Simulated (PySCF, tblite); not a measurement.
# C₅H₇BrSSi: geometry, infrared bands and NMR shifts

Aim: predict the infrared bands and NMR shifts of C₅H₇BrSSi (`C[Si@H](Br)c1cccs1`).

Computed with tblite 0.8.0 and PySCF 2.14.0, with density-fitted response routines of our own, on a single molecule in the gas phase. Atoms are numbered from 0 throughout.

## 1. The molecule as given

15 atoms, charge 0, multiplicity 1; geometry from: force field or distance geometry start.

Bonds of the start (Å): C0–Si1 1.84, Si1–Br2 2.23, Si1–C3 1.88, C3–C4 1.40, C4–C5 1.42, C5–C6 1.38, C6–S7 1.70, S7–C3 1.72, C0–H8 1.09, C0–H9 1.11, C0–H10 1.09, Si1–H11 1.47, C4–H12 1.08, C5–H13 1.09, C6–H14 1.08.

## 2. Relaxing the molecule with GFN2-xTB

What the job is given:

```
{"job": {"kind": "relax", "xc": "GFN2-xTB", "basis": "xTB"}, "charge": 0, "multiplicity": 1}
C     -2.414400     0.603100     0.468900
Si    -1.485100    -0.433100    -0.736000
Br    -1.959100    -2.576700    -0.370300
C      0.329100    -0.161600    -0.347500
C      1.228800    -0.816500     0.502100
C      2.523700    -0.230200     0.453000
C      2.587000     0.847500    -0.406200
S      1.090200     1.151900    -1.153600
H     -2.191700     1.665200     0.335700
H     -3.506500     0.480400     0.341100
H     -2.188300     0.344300     1.504600
H     -1.806200    -0.090000    -2.132500
H      0.967500    -1.671700     1.116200
H      3.382600    -0.581700     1.025400
H      3.437900     1.477000    -0.622600
```

Run with:

```console
> OMP_NUM_THREADS=1 python probes_run.py task.json out
```

One launch serves the whole session: the jobs run in the order shown.

Log:

```text
step      E/eV     max force
  0    -635.36652    1.651
  1    -635.44276    0.614
  2    -635.45524    0.250
  3    -635.46254    0.233
  4    -635.46768    0.202
  5    -635.47245    0.182
  6    -635.47868    0.253
  7    -635.48393    0.189
  8    -635.48717    0.131
  9    -635.48928    0.127
 10    -635.49135    0.175
 11    -635.49325    0.135
 12    -635.49448    0.075
 13    -635.49517    0.078
 14    -635.49585    0.113
 15    -635.49673    0.130
 16    -635.49757    0.089
 17    -635.49824    0.061
 18    -635.49895    0.088
 19    -635.50005    0.159
 20    -635.50160    0.193
 21    -635.50310    0.142
 22    -635.50404    0.063
 23    -635.50456    0.060
 24    -635.50504    0.086
 25    -635.50552    0.086
 26    -635.50583    0.045
 27    -635.50598    0.026
 28    -635.50610    0.038
 29    -635.50627    0.055
 30    -635.50648    0.057
 31    -635.50670    0.037
 32    -635.50690    0.037
 33    -635.50708    0.037
 34    -635.50729    0.045
 35    -635.50751    0.044
 36    -635.50770    0.032
 37    -635.50787    0.037
 38    -635.50805    0.044
 39    -635.50826    0.040
 40    -635.50849    0.040
 41    -635.50871    0.033
 42    -635.50889    0.031
 43    -635.50904    0.032
 44    -635.50918    0.030
 45    -635.50935    0.031
 46    -635.50957    0.037
 47    -635.50986    0.060
 48    -635.51023    0.076
 49    -635.51061    0.063
 50    -635.51091    0.047
 51    -635.51114    0.050
 52    -635.51139    0.051
 53    -635.51174    0.069
 54    -635.51221    0.060
 55    -635.51272    0.054
 56    -635.51318    0.048
 57    -635.51359    0.059
 58    -635.51394    0.057
 59    -635.51419    0.035
 60    -635.51434    0.027
 61    -635.51443    0.029
 62    -635.51451    0.039
 63    -635.51461    0.028
 64    -635.51477    0.023
 65    -635.51484    0.023
 66    -635.51493    0.022
 67    -635.51502    0.023
 68    -635.51512    0.022
 69    -635.51523    0.026
 70    -635.51541    0.038
 71    -635.51567    0.046
 72    -635.51604    0.046
 73    -635.51642    0.040
 74    -635.51672    0.039
 75    -635.51699    0.036
 76    -635.51737    0.041
 77    -635.51792    0.051
 78    -635.51858    0.057
 79    -635.51900    0.062
 80    -635.51882    0.138
 81    -635.51972    0.058
 82    -635.52006    0.042
 83    -635.52068    0.043
 84    -635.52097    0.041
 85    -635.52122    0.046
 86    -635.52149    0.042
 87    -635.52190    0.043
 88    -635.52266    0.051
 89    -635.52341    0.050
 90    -635.52372    0.034
 91    -635.52387    0.069
 92    -635.52404    0.035
 93    -635.52412    0.020
 94    -635.52422    0.018
 95    -635.52438    0.031
 96    -635.52447    0.018
 97    -635.52452    0.014
 98    -635.52454    0.010
```

The steps of the relaxation: (not every step is listed)

| step | energy from step 0 (eV) | largest force (eV/Å) |
| --- | --- | --- |
| 0 | 0.0000 | 1.6507 |
| 1 | -0.0762 | 0.6143 |
| 2 | -0.0887 | 0.2497 |
| 3 | -0.0960 | 0.2331 |
| 4 | -0.1012 | 0.2025 |
| 5 | -0.1059 | 0.1822 |
| 6 | -0.1122 | 0.2527 |
| 7 | -0.1174 | 0.1891 |
| 8 | -0.1206 | 0.1309 |
| 16 | -0.1310 | 0.0889 |
| 24 | -0.1385 | 0.0858 |
| 32 | -0.1404 | 0.0371 |
| 40 | -0.1420 | 0.0396 |
| 48 | -0.1437 | 0.0760 |
| 56 | -0.1467 | 0.0476 |
| 64 | -0.1482 | 0.0226 |
| 72 | -0.1495 | 0.0459 |
| 80 | -0.1523 | 0.1378 |
| 88 | -0.1561 | 0.0514 |
| 93 | -0.1576 | 0.0203 |
| 94 | -0.1577 | 0.0182 |
| 95 | -0.1579 | 0.0307 |
| 96 | -0.1579 | 0.0182 |
| 97 | -0.1580 | 0.0136 |
| 98 | -0.1580 | 0.0097 |

Close pairs (by a distance rule), those that changed most:

| bond | before (Å) | after (Å) | change (Å) |
| --- | --- | --- | --- |
| C0–Si1 | 1.841 | 1.891 | +0.050 |
| C3–C4 | 1.400 | 1.365 | -0.035 |
| C5–C6 | 1.380 | 1.358 | -0.022 |
| C0–H9 | 1.106 | 1.087 | -0.020 |
| C3–S7 | 1.719 | 1.738 | +0.019 |
| C5–H13 | 1.090 | 1.075 | -0.015 |
| C6–S7 | 1.700 | 1.715 | +0.015 |
| Si1–H11 | 1.473 | 1.460 | -0.013 |

The final coordinates are the input of the step that follows.

## 3. Vibrational analysis with GFN2-xTB

What the job is given:

```
{"job": {"kind": "ir", "xc": "GFN2-xTB", "basis": "xTB"}, "charge": 0, "multiplicity": 1}
C     -2.546138     0.758468     0.365195
Si    -1.454009    -0.466167    -0.574375
Br    -1.844129    -2.513691     0.226191
C      0.359670    -0.139653    -0.278019
C      1.335508    -0.957140     0.214284
C      2.603762    -0.343550     0.275539
C      2.582785     0.937036    -0.174573
S      1.015937     1.418243    -0.680205
H     -2.372972     1.773702     0.019979
H     -3.599523     0.530255     0.225865
H     -2.342063     0.731492     1.433468
H     -1.773860    -0.552748    -1.996581
H      1.149888    -1.969990     0.526622
H      3.488559    -0.835065     0.638059
H      3.392171     1.636796    -0.243360
```

Log:

```text
mode    cm-1     km/mol
  1      22.7      3.17
  2      78.9      3.76
  3      98.1      1.81
  4     114.5      0.77
  5     134.6      3.01
  6     184.7      4.76
  7     222.2     19.68
  8     378.4     15.01
  9     423.3      7.57
 10     440.6     31.98
 11     530.1      0.97
 12     628.1    103.08
 13     639.2     27.82
 14     654.0    229.33
 15     733.0     14.17
 16     748.4     12.16
 17     769.4     92.10
 18     823.2      2.39
 19     824.7    198.80
 20     827.6     86.47
 21     850.3      9.90
 22     856.0      0.18
 23     999.2    103.98
 24    1077.1      2.58
 25    1104.7      7.39
 26    1191.7     18.44
 27    1330.3      3.86
 28    1373.7     24.19
 29    1439.4     31.50
 30    1469.4      0.36
 31    1470.8      1.60
 32    1540.1     22.32
 33    2284.4    234.29
 34    3022.2     17.27
 35    3035.6     22.13
 36    3040.5     13.98
 37    3123.2     16.82
 38    3133.8     18.33
 39    3161.5     10.25
```

Which atoms move in the most intense modes:

| cm⁻¹ | km/mol | atoms |
| --- | --- | --- |
| 441 | 32.0 | Si1 57 % |
| 628 | 103.1 | H11 74 % |
| 654 | 229.3 | H11 82 % |
| 769 | 92.1 | C0 45 %, Si1 38 % |
| 825 | 198.8 | H8 42 %, H9 23 %, C0 16 % |
| 828 | 86.5 | H10 38 %, H9 25 %, C0 17 % |
| 999 | 104.0 | C3 58 %, C4 11 % |
| 2284 | 234.3 | H11 97 % |

## 4. NMR shieldings: PBE0/pcSseg-1

Same as in step 3 but for these lines:

```diff
@@ -1,2 +1,2 @@
-{"job": {"kind": "ir", "xc": "GFN2-xTB", "basis": "xTB"}, "charge": 0, "multiplicity": 1}
+{"job": {"kind": "nmr", "xc": "PBE0", "basis": "pcSseg-1"}, "charge": 0, "multiplicity": 1}
 C     -2.546138     0.758468     0.365195
```

With the program's defaults for keys left out, this is: GIAO PBE0/pcSseg-1 NMR shielding, non-relativistic, gas phase.

Log:

```text
coarse grid: 63264 points
cycle   1  E = -3455.4661841854  dE = -3.382e-02  |g| = 7.940e-01  |ddm| = 3.944e+00
cycle   2  E = -3455.4403137662  dE =  2.587e-02  |g| = 6.154e-01  |ddm| = 9.750e-01
cycle   3  E = -3455.5049123924  dE = -6.460e-02  |g| = 2.588e-01  |ddm| = 8.429e-01
cycle   4  E = -3455.5228539708  dE = -1.794e-02  |g| = 7.022e-02  |ddm| = 3.568e-01
cycle   5  E = -3455.5240551399  dE = -1.201e-03  |g| = 1.498e-02  |ddm| = 8.418e-02
cycle   6  E = -3455.5241086099  dE = -5.347e-05  |g| = 3.464e-03  |ddm| = 1.606e-02
cycle   7  E = -3455.5241110879  dE = -2.478e-06  |g| = 1.337e-03  |ddm| = 4.596e-03
final grid: 130392 points
cycle   8  E = -3455.5241356509  dE =  4.946e-07  |g| = 1.933e-03  |ddm| = 3.408e-03
cycle   9  E = -3455.5241340790  dE =  1.572e-06  |g| = 3.119e-03  |ddm| = 4.843e-03
cycle  10  E = -3455.5241365699  dE = -2.491e-06  |g| = 3.952e-04  |ddm| = 3.127e-03
cycle  11  E = -3455.5241366122  dE = -4.229e-08  |g| = 3.778e-05  |ddm| = 3.947e-04
cycle  12  E = -3455.5241366126  dE = -3.874e-10  |g| = 6.352e-06  |ddm| = 4.527e-05
converged SCF energy = -3455.5241366126

GIAO shielding tensors (ppm)
atom      isotropic    diamagn.    paramagn.     s11        s22        s33       span
  0 C      180.567     253.584     -73.017    169.805    179.802    192.094     22.289
  1 Si     346.961     878.749    -531.788    291.699    362.611    386.571     94.872
  2 Br    2711.276    3125.929    -414.653   2598.195   2665.341   2870.291    272.095
  3 C       44.710     264.320    -219.610    -24.454     16.175    142.409    166.863
  4 C       43.706     250.291    -206.585    -41.374     25.858    146.633    188.007
  5 C       55.091     254.596    -199.506    -27.111     40.397    151.986    179.097
  6 C       44.101     262.979    -218.878    -47.492     39.176    140.618    188.109
  7 S      255.557    1058.140    -802.583     89.243    272.438    404.991    315.748
  8 H       31.078      30.480       0.598     25.315     29.384     38.535     13.219
  9 H       30.888      27.255       3.632     25.631     28.840     38.192     12.561
 10 H       30.913      30.906       0.006     27.509     29.101     36.128      8.620
 11 H       25.690      27.767      -2.077     21.143     24.607     31.319     10.176
 12 H       23.861      32.242      -8.380     18.569     23.631     29.384     10.815
 13 H       24.354      30.239      -5.884     20.899     25.166     26.998      6.099
 14 H       24.066      30.818      -6.752     20.983     23.747     27.468      6.485
```

It took 52 s on 1 thread of Arm Neoverse V1, shared host; peak memory 1 GiB.

The references, computed at this level on geometries of the same kind, shield at (ppm): 1H TMS 31.72, 13C TMS 186.9, 29Si TMS 349.2, 33S CS2 504, 79Br HBr 2622. Their shielding less the atom's gives the shift. The references are single molecules in the gas phase. Atoms listed in one row are averaged.

| atoms | environment | σ (ppm) | δ (ppm) | δ scaled to CDCl3 |
| --- | --- | --- | --- | --- |
| C4 | aromatic CH | 43.7 | 143.2 | 137.9 |
| C6 | aromatic CH next to the ring sulfur | 44.1 | 142.8 | 133.1 |
| C3 | substituted aromatic carbon next to the ring sulfur | 44.7 | 142.2 | 132.5 |
| C5 | aromatic CH | 55.1 | 131.8 | 126.8 |
| C0 | methyl carbon bonded to Si | 180.6 | 6.4 | 4.3 |
| H12 | hydrogen on an aromatic CH | 23.86 | 7.86 | 7.51 |
| H14 | hydrogen on an aromatic CH next to the ring sulfur | 24.07 | 7.65 | 7.32 |
| H13 | hydrogen on an aromatic CH | 24.35 | 7.36 | 7.05 |
| H11 | hydrogen on a silicon bonded to 2 C, Br | 25.69 | 6.03 | – |
| H8, H9, H10 | hydrogen on a methyl carbon bonded to Si | 30.96 | 0.76 | 0.82 |
| Si1 | silicon bonded to 2 C, Br, H | 347.0 | 2.2 | – |
| Br2 | bromine bonded to Si | 2711 | -89 | – |
| S7 | aromatic ring sulfur | 256 | 248 | – |

The scaled column applies a straight-line fit of computed shieldings to shifts measured in CDCl3, with any fitted terms for Cl, Br or S neighbours (root-mean-square error 0.16 ppm for H, 1.9 ppm for C).

Charges from the same density, by scheme (e):

| atoms | Mulliken | IAO | Hirshfeld | ESP fit |
| --- | --- | --- | --- | --- |
| C0 | -0.62 | -0.73 | -0.21 | -0.38 |
| Si1 | 0.97 | 0.89 | 0.35 | 0.35 |
| Br2 | -0.39 | -0.28 | -0.11 | -0.18 |
| C3 | -0.61 | -0.46 | -0.14 | -0.16 |
| C4 | -0.01 | -0.16 | -0.07 | -0.09 |
| C5 | -0.05 | -0.18 | -0.07 | -0.16 |
| C6 | -0.27 | -0.31 | -0.08 | -0.29 |
| S7 | 0.26 | 0.33 | 0.11 | 0.08 |

Mayer bond orders: C0–Si1 0.97, Si1–Br2 0.90, Si1–C3 0.82, C3–C4 1.58, C4–C5 1.28, C5–C6 1.57, C6–S7 1.19, S7–C3 1.15.

Ring of atoms C3, C4, C5, C6, S7: NICS(0) -12.4, NICS(1) -11.7, NICS(1)zz -27.6 ppm (means of both faces).

Orbitals, density, ELF and potential are computed afterwards from the orbital file.

Frontier orbitals at PBE0/pcSseg-1, with the share of their density that lies nearest to each atom:

| orbital | energy (eV) | lies on |
| --- | --- | --- |
| HOMO | -7.17 | C3, C6 about 31 % each; C5 12 %; C4 10 % |
| LUMO | -0.93 | C3, C6 about 21 % each; S7 19 %; C4 12 % |

ELF in a plane through or near 8 of the atoms.

Values, 10 rows by 14 columns:
```
0.00 0.00 0.00 0.00 0.00 0.00 0.00 0.00 0.00 0.00 0.00 0.00 0.00 0.00
0.00 0.00 0.00 0.00 0.00 0.00 0.00 0.00 0.00 0.00 0.00 0.00 0.00 0.00
0.00 0.00 0.01 0.29 0.02 0.18 0.71 0.37 0.00 0.37 0.19 0.00 0.00 0.00
0.00 0.00 0.88 1.00 0.64 0.64 0.92 0.65 0.02 1.00 0.96 0.06 0.00 0.00
0.00 0.00 0.03 0.41 0.35 0.46 0.74 0.34 0.16 0.58 0.64 0.99 0.33 0.00
0.00 0.00 0.44 0.78 0.61 0.59 0.70 0.84 0.23 0.87 0.58 0.98 0.16 0.00
0.00 0.00 0.82 0.92 0.29 0.59 0.58 0.06 0.63 0.68 0.20 0.01 0.00 0.00
0.00 0.00 0.00 0.01 0.03 0.97 0.76 0.36 0.37 0.53 0.84 0.33 0.00 0.00
0.00 0.00 0.00 0.00 0.00 0.01 0.00 0.48 0.81 0.78 0.59 0.09 0.00 0.00
0.00 0.00 0.00 0.00 0.00 0.00 0.00 0.01 0.13 0.13 0.04 0.00 0.00 0.00
```
The map spans 12.4 Å across and 10.3 Å up, centred on the molecule. Atoms in the plane (x, y in Å): Br2 (1.8, -2.6), C4 (-1.4, -0.9), C5 (-2.6, -0.3), C6 (-2.6, 1.0), H8 (2.4, 1.7), H9 (3.6, 0.4), H12 (-1.2, -2.0), H14 (-3.3, 1.7).

log10 of the density (e/Å³) in the same plane.

Ten even steps from ' ' (-4.0) to '@' (2.3):
```
                                                        
                                                        
                      ......                            
            ........::::::::::..    ......              
        ..::----------====----::::::----::::..          
      ..--============++++====----========--::..        
      ::--++++++++++++****++==----==++**++==--::..      
      ::--++**************++======++******++==--::..    
      ..--==++**##**++++**++++====++**##****++==::..    
      ::--==++******++++****++++++**********++==--..    
    ..::==++****@@************++++++**++++++====::..    
    ..::==++********####**++++++++++++====----::..      
    ..::--==++++++++****++====++++++++++==--::..        
      ..::--------==++**++====++********++==--::        
        ....::::--==++++======++**@@%%**++==--::        
              ..::::--------==++**####**++==--..        
                  ....::::----==++++++++==--::..        
                        ..::::--======----::..          
                          ....::------::::..            
                                ........                
```
The map spans 12.4 Å across and 10.3 Å up, centred on the molecule. Atoms in the plane (x, y in Å): Br2 (1.8, -2.6), C4 (-1.4, -0.9), C5 (-2.6, -0.3), C6 (-2.6, 1.0), H8 (2.4, 1.7), H9 (3.6, 0.4), H12 (-1.2, -2.0), H14 (-3.3, 1.7).

On the surface of density 0.002 e/bohr³ the electrostatic potential runs from -0.60 V near Br2 to 1.23 V near H8.

## 5. Outcome

| quantity | value |
| --- | --- |
| strongest single infrared mode (GFN2-xTB) | 2284 cm⁻¹, 234 km/mol |
| zero-point energy (GFN2-xTB) | 64.0 kcal/mol |
| 13C shifts against TMS (PBE0/pcSseg-1) | 143.2, 142.8, 142.2, 131.8, 6.4 ppm |
| 1H shifts against TMS (PBE0/pcSseg-1, means over atoms taken as alike) | 7.86, 7.65, 7.36, 6.03, 0.76 ppm |
| 29Si shifts against TMS (PBE0/pcSseg-1) | 2.2 ppm |
| 79Br shifts against HBr (PBE0/pcSseg-1) | -89 ppm |
| 33S shifts against CS2 (PBE0/pcSseg-1) | 248 ppm |
| surface potential, least and greatest | -0.60 V and 1.23 V |

**Reading.** The optimisation took 98 steps and gained 0.158 eV; among the close pairs (by a distance rule), C0–Si1 changed most, from 1.841 to 1.891 Å. All 39 modes are real, so the xTB geometry is a minimum. The strongest single mode, at 2284 cm⁻¹, moves mainly H11. Unscaled tight-binding wavenumbers are off by several per cent, some by more. Its intensities can rank the bands wrongly. At PBE0/pcSseg-1: Shielding is most anisotropic at S7 (span 316 ppm, paramagnetic term -803 ppm). NICS(1)zz of -28 ppm above the planar ring from C3 marks a diatropic (aromatic) ring current. At PBE0/pcSseg-1, counted by nearest atom on the grid, the HOMO lies on C3, C6 about 31 % each; C5 12 %, the LUMO on C3, C6 about 21 % each; S7 19 %. Spin-orbit coupling is left out, which matters for shieldings and couplings at and beside the heavy atoms.
